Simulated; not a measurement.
# MnTeIr3: one candidate structure, part 3 of 4

Where does MnTeIr3 go from the start given, cubic perovskite type (Pm-3m, No. 221)?

DFT PBE, scalar-relativistic, plane waves, PAW.

## Step 4: The relaxation

File input.yaml:

```yaml
crystal:
  lattice:
    - [4.5226115548, 0.0, 0.0]
    - [0.0, 4.5226115548, 0.0]
    - [0.0, 0.0, 4.5226115548]
  atoms:
    - { symbol: Mn, position: [0.5, 0.5, 0.5] }
    - { symbol: Te, position: [0.0, 0.0, 0.0] }
    - { symbol: Ir, position: [0.0, 0.5, 0.5] }
    - { symbol: Ir, position: [0.5, 0.0, 0.5] }
    - { symbol: Ir, position: [0.5, 0.5, 0.0] }
basis:
  ecutwfc: 420
kpoints:
  mp_grid: { grid: [8, 8, 8] }
hamiltonian:
  xc: pbe
scf:
  occupations: { method: gaussian, width: 0.1 }
output:
  forces: true
  stress: true
  eigenvalues: true
relax:
  adjacent_minimum: "off"
  f_tol: 0.01
  max_steps: 80
  cell: { stress_tol: 0.05 }
```

Command:

```
> dft run input.yaml --threads 1 --pin off --max-ram 2560MiB --backend cpu --events-out ev --progress --plain --runs-dir out
```

The log of the run:

```text
Warning: RAYON_NUM_THREADS=1 ignored (pool sized by the plan → 1); use --threads N
Engine: dft, aarch64-unknown-linux-gnu
Pseudopotentials: kind: paw
Pseudopotential: Mn, paw, valence charge 15, recommended cutoff 420 eV (normal), Mn.paw
Pseudopotential: Te, paw, valence charge 16, recommended cutoff 420 eV (normal), Te.paw
Pseudopotential: Ir, paw, valence charge 17, recommended cutoff 420 eV (normal), Ir.paw
Functional definition: PBE
  parameter kappa = 0.804
  parameter beta = 0.06672455060314922
  exchange = pbe_x(kappa = kappa, mu = beta*pi^2/3)
  correlation = pbe_c(beta = beta)
Crystal: 5 atoms, lattice volume = 92.506 Å³
Basis set: ecut = 420 eV, 1839 PW (Γ), exchange–correlation on 64×64×64 points (8 copies of the dense FFT grid, shifted against one another)
Bands: 50, of which v1, the nominal top of the filled ones, is band 41 counted from 1 (40 counted from 0)
Symmetry: 48 space group operations
Space group: Pm-3m (ITA 221), of the structure as read, at distance tolerance 4.5e-5 Å
k-points: 35 of 512
Non-local potential: Mn, projectors of the file, l = 0: 3, l = 1: 2, l = 2: 3, l = 3: 1
Non-local potential: Te, projectors of the file, l = 0: 2, l = 1: 2, l = 2: 2, l = 3: 2
Non-local potential: Ir, projectors of the file, l = 0: 3, l = 1: 2, l = 2: 2, l = 3: 1
PAW form: soft (Blöchl's): semilocal exchange-correlation on the pseudo side does not see the compensation charge
PAW one-centre angular grid: Mn, 590 points (default); XC on 64 Gauss nodes
PAW one-centre angular grid: Te, 590 points (default); XC on 64 Gauss nodes
PAW one-centre angular grid: Ir, 590 points (default); XC on 64 Gauss nodes
Initial density: superposition of atomic densities (neutral atoms: chi_scale 0, normalization atom), corrected by the library's trained network
Initial wavefunctions: pseudopotential atomic-orbital guess
Functional: x = pbe(κ = 0.804, μ = 0.2195149727645171), c = pbe(β = 0.06672455060314922)
SCF iter   1: F=—  HF=-46678.427997 eV  |F-HF|=—  |Δ(HF+E_count)|=         —  Δρ=1.44e-2  dr2=2.19e-1  ethr=1.77e-3  ⟨swp⟩=6.1  Hψ=6186  notcnv=0
preconditioner: auto → Kerker (q_TF=auto, 2.674 Å⁻¹)  [metal: Δε(μ)=0.005 eV  Ē_g=5.532 eV  σ=0.100 eV  W_gap=0.03  n_scr=26 (ndim 8)  ℏωp=24.4 eV  f_vac=0.000  D(μ)=6.80/eV (n_scr^D=80)]
SCF iter   2: F=—  HF=-46678.417827 eV  |F-HF|=—  |Δ(HF+E_count)|=   1.02e-2  Δρ=6.87e-3  dr2=5.54e-2  ethr=2.67e-4  ⟨swp⟩=1.1  Hψ=2032  notcnv=0
SCF iter   3: F=—  HF=-46678.413957 eV  |F-HF|=—  |Δ(HF+E_count)|=   3.87e-3  Δρ=5.54e-4  dr2=6.04e-4  ethr=6.76e-5  ⟨swp⟩=1.0  Hψ=1702  notcnv=0
SCF iter   4: F=—  HF=-46678.413962 eV  |F-HF|=—  |Δ(HF+E_count)|=   4.82e-6  Δρ=2.35e-4  dr2=4.75e-5  ethr=7.36e-7  ⟨swp⟩=2.0  Hψ=2385  notcnv=0
SCF iter   5: F=—  HF=-46678.413901 eV  |F-HF|=—  |Δ(HF+E_count)|=   6.12e-5  Δρ=3.22e-5  dr2=1.77e-6  ethr=5.79e-8  ⟨swp⟩=1.3  Hψ=1753  notcnv=0
SCF iter   6: F=-46678.413901 eV  HF=-46678.413901 eV  |F-HF|=2.96e-8  |Δ(HF+E_count)|=   1.59e-7  Δρ=7.89e-6  dr2=7.42e-8  ethr=1.22e-10  ⟨swp⟩=8.7  Hψ=7909  notcnv=0
SCF 1 converged in 6 iterations: F = -46678.413901 eV  dr2 = 7.42e-8
relax step   1: F+E_penalty+E_count = -46678.41390079 eV  Δ(F+E_penalty+E_count) = +0.000e0 eV  max|allowed force component| = 9.193e-29 eV/Å  Δτ_max = 0.0000 Å  P = +0.422 GPa  Ω = 92.506 Å³  (6 SCF iters, dr2 threshold 1.00e-7 eV, accepted)
Crystal: 5 atoms, lattice volume = 92.837 Å³
Initial density: handed on by an earlier stage of this run
Initial wavefunctions: those handed on with the density
iter 1 solved again at ethr=5.74e-6 eV; its pass at ethr=3.10e-3 eV (dr2=4.71e-3 eV) is discarded
SCF iter   1: F=—  HF=-46678.414394 eV  |F-HF|=—  |Δ(HF+E_count)|=         —  Δρ=1.85e-3  dr2=4.74e-3  ethr=5.74e-6  ⟨swp⟩=1.0  Hψ=5561  notcnv=0
preconditioner: auto → Kerker (q_TF=auto, 2.672 Å⁻¹)  [metal: Δε(μ)=0.005 eV  Ē_g=5.502 eV  σ=0.100 eV  W_gap=0.03  n_scr=26 (ndim 8)  ℏωp=24.4 eV  f_vac=0.000  D(μ)=6.96/eV (n_scr^D=80)]
SCF iter   2: F=—  HF=-46678.414212 eV  |F-HF|=—  |Δ(HF+E_count)|=   1.82e-4  Δρ=9.08e-4  dr2=1.36e-3  ethr=5.74e-6  ⟨swp⟩=1.0  Hψ=1750  notcnv=0
SCF iter   3: F=—  HF=-46678.414118 eV  |F-HF|=—  |Δ(HF+E_count)|=   9.46e-5  Δρ=9.54e-5  dr2=2.97e-5  ethr=1.66e-6  ⟨swp⟩=1.0  Hψ=1750  notcnv=0
SCF iter   4: F=—  HF=-46678.414058 eV  |F-HF|=—  |Δ(HF+E_count)|=   6.03e-5  Δρ=5.38e-5  dr2=2.97e-6  ethr=3.62e-8  ⟨swp⟩=1.7  Hψ=1820  notcnv=0
iter 5 did not close the SCF: its close was put off for the readings that it lacked (scf_convergence_deferred on its scf_iter line)
SCF iter   5: F=-46678.414057 eV  HF=-46678.414057 eV  |F-HF|=7.85e-8  |Δ(HF+E_count)|=   3.24e-7  Δρ=8.20e-6  dr2=1.40e-7  ethr=3.63e-9  ⟨swp⟩=1.8  Hψ=1973  notcnv=0
SCF iter   6: F=-46678.414057 eV  HF=-46678.414057 eV  |F-HF|=3.61e-9  |Δ(HF+E_count)|=   5.17e-9  Δρ=3.02e-6  dr2=1.16e-8  ethr=1.70e-10  ⟨swp⟩=3.0  Hψ=5784  notcnv=0
SCF 2 converged in 6 iterations: F = -46678.414057 eV  dr2 = 1.16e-8
relax step   2: F+E_penalty+E_count = -46678.41405717 eV  Δ(F+E_penalty+E_count) = -1.564e-4 eV  max|allowed force component| = 1.943e-29 eV/Å  Δτ_max = 0.0000 Å  P = -0.160 GPa  Ω = 92.837 Å³  energy of the carried Pulay correction = -1.116e-4 eV  (6 SCF iters, dr2 threshold 4.45e-7 eV, accepted)
Crystal: 5 atoms, lattice volume = 92.745 Å³
iter 1 solved again at ethr=4.26e-7 eV; its pass at ethr=3.10e-3 eV (dr2=3.49e-4 eV) is discarded
SCF iter   1: F=—  HF=-46678.414205 eV  |F-HF|=—  |Δ(HF+E_count)|=         —  Δρ=5.07e-4  dr2=3.54e-4  ethr=4.26e-7  ⟨swp⟩=1.0  Hψ=5392  notcnv=0
preconditioner: auto → Kerker (q_TF=auto, 2.673 Å⁻¹)  [metal: Δε(μ)=0.007 eV  Ē_g=5.505 eV  σ=0.100 eV  W_gap=0.04  n_scr=26 (ndim 8)  ℏωp=24.4 eV  f_vac=0.000  D(μ)=6.98/eV (n_scr^D=80)]
SCF iter   2: F=—  HF=-46678.414201 eV  |F-HF|=—  |Δ(HF+E_count)|=   3.94e-6  Δρ=2.48e-4  dr2=1.01e-4  ethr=4.26e-7  ⟨swp⟩=1.0  Hψ=1750  notcnv=0
SCF iter   3: F=—  HF=-46678.414195 eV  |F-HF|=—  |Δ(HF+E_count)|=   6.61e-6  Δρ=2.63e-5  dr2=2.21e-6  ethr=1.23e-7  ⟨swp⟩=1.0  Hψ=1750  notcnv=0
SCF iter   4: F=—  HF=-46678.414134 eV  |F-HF|=—  |Δ(HF+E_count)|=   6.08e-5  Δρ=1.41e-5  dr2=2.08e-7  ethr=2.70e-9  ⟨swp⟩=1.8  Hψ=1838  notcnv=0
iter 5 did not close the SCF: its close was put off for the readings that it lacked (scf_convergence_deferred on its scf_iter line)
SCF iter   5: F=-46678.414134 eV  HF=-46678.414134 eV  |F-HF|=5.55e-9  |Δ(HF+E_count)|=   2.31e-8  Δρ=2.10e-6  dr2=9.41e-9  ethr=2.53e-10  ⟨swp⟩=1.9  Hψ=2026  notcnv=0
SCF iter   6: F=-46678.414134 eV  HF=-46678.414134 eV  |F-HF|=3.49e-10  |Δ(HF+E_count)|=  6.40e-10  Δρ=7.99e-7  dr2=8.47e-10  ethr=1.15e-11  ⟨swp⟩=2.5  Hψ=5627  notcnv=0
SCF 3 converged in 6 iterations: F = -46678.414134 eV  dr2 = 8.47e-10
relax step   3: F+E_penalty+E_count = -46678.41413406 eV  Δ(F+E_penalty+E_count) = -7.689e-5 eV  max|allowed force component| = 2.096e-29 eV/Å  Δτ_max = 0.0000 Å  P = -0.001 GPa  Ω = 92.745 Å³  energy of the carried Pulay correction = -8.083e-5 eV  (6 SCF iters, dr2 threshold 6.43e-8 eV, accepted)
Initial wavefunctions: pseudopotential atomic-orbital guess (no wavefunctions were taken with the density)
iter 1 solved again at ethr=1.95e-7 eV; its pass at ethr=3.10e-3 eV (dr2=1.60e-4 eV) is discarded
SCF iter   1: F=—  HF=-46678.414258 eV  |F-HF|=—  |Δ(HF+E_count)|=         —  Δρ=6.98e-6  dr2=9.64e-9  ethr=1.95e-7  ⟨swp⟩=3.9  Hψ=10474  notcnv=0
eigensolver tolerance schedule: the retry pair's looser diagonalisation over-reported the residual by 16560.54 of it (diagonalisation noise at an unbounded share of the residual, at the tolerance the schedule requests for it); recorded, not acted on — ethr = c·dr2/N_el stays at c = 1.0e-1
preconditioner: auto → Kerker (q_TF=auto, 2.673 Å⁻¹)  [metal: Δε(μ)=0.008 eV  Ē_g=5.506 eV  σ=0.100 eV  W_gap=0.04  n_scr=26 (ndim 8)  ℏωp=24.4 eV  f_vac=0.000  D(μ)=6.97/eV (n_scr^D=80)]
SCF iter   2: F=—  HF=-46678.414215 eV  |F-HF|=—  |Δ(HF+E_count)|=   4.26e-5  Δρ=3.02e-6  dr2=2.03e-9  ethr=1.18e-11  ⟨swp⟩=3.8  Hψ=4821  notcnv=0
SCF iter   3: F=—  HF=-46678.414215 eV  |F-HF|=—  |Δ(HF+E_count)|=  2.69e-10  Δρ=1.34e-6  dr2=5.84e-10  ethr=2.48e-12  ⟨swp⟩=1.0  Hψ=1750  notcnv=0
SCF iter   4: F=—  HF=-46678.414215 eV  |F-HF|=—  |Δ(HF+E_count)|=  9.46e-11  Δρ=4.44e-7  dr2=1.25e-10  ethr=1.00e-12  ⟨swp⟩=1.0  Hψ=1750  notcnv=0
iter 5 did not close the SCF: its close was put off for the readings that it lacked (scf_convergence_deferred on its scf_iter line)
SCF iter   5: F=-46678.414215 eV  HF=-46678.414215 eV  |F-HF|=7.28e-12  |Δ(HF+E_count)|=  7.28e-12  Δρ=1.30e-7  dr2=2.07e-11  ethr=1.00e-12  ⟨swp⟩=1.0  Hψ=1750  notcnv=0
iter 6 did not close the SCF: its close was put off for the readings that it lacked (scf_convergence_deferred on its scf_iter line)
SCF iter   6: F=-46678.414215 eV  HF=-46678.414215 eV  |F-HF|=7.28e-12  |Δ(HF+E_count)|=  7.28e-12  Δρ=3.50e-8  dr2=1.33e-12  ethr=1.00e-12  ⟨swp⟩=1.0  Hψ=1750  notcnv=0
iter 7 did not close the SCF: its close was put off for the readings that it lacked (scf_convergence_deferred on its scf_iter line)
SCF iter   7: F=-46678.414215 eV  HF=-46678.414215 eV  |F-HF|=2.18e-11  |Δ(HF+E_count)|=  1.46e-11  Δρ=1.49e-8  dr2=1.48e-13  ethr=1.00e-12  ⟨swp⟩=1.0  Hψ=1750  notcnv=0
iter 8 did not close the SCF: its close was put off for the readings that it lacked (scf_convergence_deferred on its scf_iter line)
SCF iter   8: F=-46678.414215 eV  HF=-46678.414215 eV  |F-HF|=0.00e0  |Δ(HF+E_count)|=  2.18e-11  Δρ=4.68e-9  dr2=1.24e-14  ethr=1.00e-12  ⟨swp⟩=1.0  Hψ=1750  notcnv=0
SCF iter   9: F=-46678.414215 eV  HF=-46678.414215 eV  |F-HF|=0.00e0  |Δ(HF+E_count)|=  7.28e-12  Δρ=1.03e-9  dr2=5.91e-16  ethr=1.00e-12  ⟨swp⟩=1.7  Hψ=3779  notcnv=0
SCF 4 converged in 9 iterations: F = -46678.414215 eV  dr2 = 5.91e-16
relax step   4: F+E_penalty+E_count = -46678.41421521 eV  Δ(F+E_penalty+E_count) = -8.115e-5 eV  max|allowed force component| = 2.322e-29 eV/Å  Δτ_max = 0.0000 Å  P = -0.002 GPa  Ω = 92.745 Å³  stress off target by 1.61e-3 GPa  SCF on the basis re-selected at this cell (its energy is not comparable with the rows above)  (9 SCF iters)
basis re-selected at this cell: Δ(F+E_penalty+E_count) = -8.115e-5 eV, ΔP = -0.001 GPa vs the last step (what re-selecting the basis moved, of the pressure what is left beyond the Pulay correction that the steps carried, after the strain that the cell walked since its last selection, with what the two solves' SCF thresholds leave and, on support functions, any second-order correction that the steps lacked; it is no measure of the basis error at this ecutwfc). This SCF's stress stands 1.61e-3 GPa from its target on what of the cell is left free (relax.cell.stress_tol is 5.00e-2 GPa) and its largest allowed force component is 2.32e-29 eV/Å (relax.f_tol is 1.00e-2 eV/Å): within both
SCF converged after 9 iterations
Free energy (F): -46678.414215 eV
Harris-Foulkes:  -46678.414215 eV  (|F-HF|=0.00e0)
Internal energy: -46678.379357 eV  (E = F + TS)
E sigma→0 (E₀):  -46678.396786 eV
Entropy (-TS):   -0.034858 eV (-6.972 meV/atom)
Fermi energy:    16.939936 eV
--- Per-component energies (eV) ---
  E_band       = -1006.025827
  E_kinetic    = 2358.590449
  E_local      = -7941.139640  (includes V_loc(G=0)·N_el)
  E_nonlocal   = 150.371185
  E_hartree    = 3470.984110
  E_xc         = -1038.821367
  E_vxc        = -1145.597495  (∫ρ·V_xc dr)
  E_paw        = -33630.381338  (= ΣΔE_a)
  E_vpaw       = -1370.218587  (= ΣTr[D̂ρ^β])
  E_aug_tail   = 0.000042  (compensation charges beyond the density's cutoff)
  E_ewald      = -10047.982798
  E_smearing   = -0.034858  (= −TS)
  E_closure    = 0.000000  (closes the sum)
  Σ components = -46678.414215   (vs F -46678.414215, Δ=0.00e0)
--- Forces (eV/Å), atoms counted from 1 ---
  atom   1  Mn    -0.00000000     0.00000000     0.00000000
  atom   2  Te     0.00000000    -0.00000000     0.00000000
  atom   3  Ir    -0.00000000    -0.00000000     0.00000000
  atom   4  Ir     0.00000000    -0.00000000    -0.00000000
  atom   5  Ir    -0.00000000    -0.00000000    -0.00000000
  max |Σ_I F_I| component: 3.12e-29 eV/Å
--- Stress (GPa, compression-positive) ---
       -0.001611      -0.000000       0.000000
       -0.000000      -0.001611      -0.000000
        0.000000      -0.000000      -0.001611
  P = ⅓ Tr σ = -0.0016 GPa (-0.016 kbar)
--- Band table (eV; the first three rows and the last of 35) ---
  k-point 0: bands = ["-74.8614", "-74.8540", "-74.8540", "-62.8818", "-32.6675", "-32.6675", "-32.6675", "-31.6034", "-31.6034", "-31.6034", "-31.5912", "-31.5912", "-31.5912", "-31.1486", "-31.1486", "-31.1486", "-20.9641", "-20.9641", "-20.9612", "-20.9612", "-20.9612", "4.5560", "10.0528", "11.4474", "11.4474", "11.4474", "11.7494", "11.7494", "13.3449", "13.3449", "14.0645", "14.0645", "14.0645", "14.9410", "15.3071", "15.3071", "15.3071", "16.7926", "16.7926", "16.7926", "16.9944", "18.0902", "18.0902", "18.0902", "18.3248", "18.3248", "20.6514", "20.6514", "20.6514", "22.8649"]
  k-point 1: bands = ["-74.8612", "-74.8542", "-74.8540", "-62.8821", "-32.6668", "-32.6668", "-32.6183", "-31.6063", "-31.6030", "-31.6030", "-31.5917", "-31.5917", "-31.5913", "-31.2009", "-31.1495", "-31.1495", "-20.9641", "-20.9640", "-20.9612", "-20.9612", "-20.9612", "4.6226", "10.0817", "11.4654", "11.5206", "11.5206", "11.7617", "11.8562", "12.8063", "13.4494", "13.8870", "13.8870", "14.0406", "15.2655", "15.5527", "15.5527", "15.5697", "16.6351", "16.6351", "16.7928", "16.8864", "17.9640", "17.9640", "18.0906", "18.2859", "18.3099", "19.9175", "20.8679", "20.8679", "22.8366"]
  k-point 2: bands = ["-74.8604", "-74.8548", "-74.8540", "-62.8827", "-32.6651", "-32.6651", "-32.4796", "-31.6209", "-31.6017", "-31.6017", "-31.5931", "-31.5931", "-31.5915", "-31.3394", "-31.1515", "-31.1515", "-20.9640", "-20.9638", "-20.9612", "-20.9611", "-20.9611", "4.7964", "10.0013", "11.5103", "11.7051", "11.7051", "11.7890", "12.0794", "12.3205", "13.6752", "13.6752", "13.7533", "14.2574", "15.1646", "15.4902", "15.4902", "15.9564", "16.5527", "16.7357", "16.7357", "16.7935", "17.8209", "17.8209", "18.0420", "18.0917", "18.2057", "19.1992", "20.9998", "20.9998", "22.7182"]
  k-point 34: bands = ["-74.8561", "-74.8561", "-74.8561", "-62.8869", "-32.2091", "-32.1201", "-32.1201", "-31.7082", "-31.7082", "-31.7082", "-31.6348", "-31.6348", "-31.6348", "-31.5609", "-31.5609", "-31.5609", "-20.9631", "-20.9631", "-20.9615", "-20.9615", "-20.9615", "5.3402", "11.7895", "11.7895", "11.7895", "12.6583", "12.6583", "12.6583", "14.3962", "14.3962", "14.3962", "14.6798", "14.6798", "14.6798", "15.3129", "15.3307", "15.3307", "15.4357", "15.6238", "15.6238", "15.6238", "15.8648", "15.8648", "16.7335", "16.7335", "16.7335", "18.5135", "18.5135", "18.5135", "24.7879"]
--- Relaxed structure (3 steps of the walk, 3 accepted, 1 SCFs on fresh bases) ---
  F+E_penalty+E_count = -46678.41421521 eV   max|allowed force component| = 2.322e-29 eV/Å   (the final SCF, on the basis selected at the relaxed cell)
  cell:  # Å, volume = 92.7454 Å³
    - [4.5265166503480705, 0.0, 6.419766481290786e-35]
    - [-3.209883240645393e-35, 4.5265166503480705, -3.209883240645393e-35]
    - [9.62964972193618e-35, -3.209883240645393e-35, 4.5265166503480705]
  atoms:
    - { symbol: Mn, position: [0.5, 0.5, 0.5] }
    - { symbol: Te, position: [6.520746235670798e-36, -2.4425074124548955e-36, 5.26760962921505e-37] }
    - { symbol: Ir, position: [-5.766646331771228e-37, 0.5, 0.5] }
    - { symbol: Ir, position: [0.5, 5.65574928650997e-37, 0.5] }
    - { symbol: Ir, position: [0.5, 0.5, -2.4951835086448515e-37] }
```

Run time: 27 s. Hardware: 1 thread of Arm Neoverse V2, shared host; peak memory 0.45 GiB.

The steps of the relaxation:

| step | E - E(step 1) (eV/cell) | largest force component (eV/Å) | pressure (GPa) | volume (Å³) |
| --- | --- | --- | --- | --- |
| 1 | 0.0000 | 0.0000 | 0.42 | 92.51 |
| 2 | -0.0002 | 0.0000 | -0.16 | 92.84 |
| 3 | -0.0002 | 0.0000 | 0.00 | 92.75 |
| 4 | -0.0003 | 0.0000 | 0.00 | 92.75 |

Step 1 is the start. Step 4 repeats the geometry before it on a plane-wave basis chosen anew for that cell, so its energy need not be comparable with the rows above.

|  | before | after | change |
| --- | --- | --- | --- |
| a (Å) | 4.523 | 4.527 | +0.1 % |
| b (Å) | 4.523 | 4.527 | +0.1 % |
| c (Å) | 4.523 | 4.527 | +0.1 % |
| volume (Å³/atom) | 18.50 | 18.55 | +0.3 % |
| shortest distance (Å) | 2.261 | 2.263 | +0.1 % |
| space group (0.01 Å) | Pm-3m | Pm-3m | same |

Forces and stress were held to the start's 48 operations: a distortion of lower symmetry was not tested.

(Part 3 of 4 ends here.)
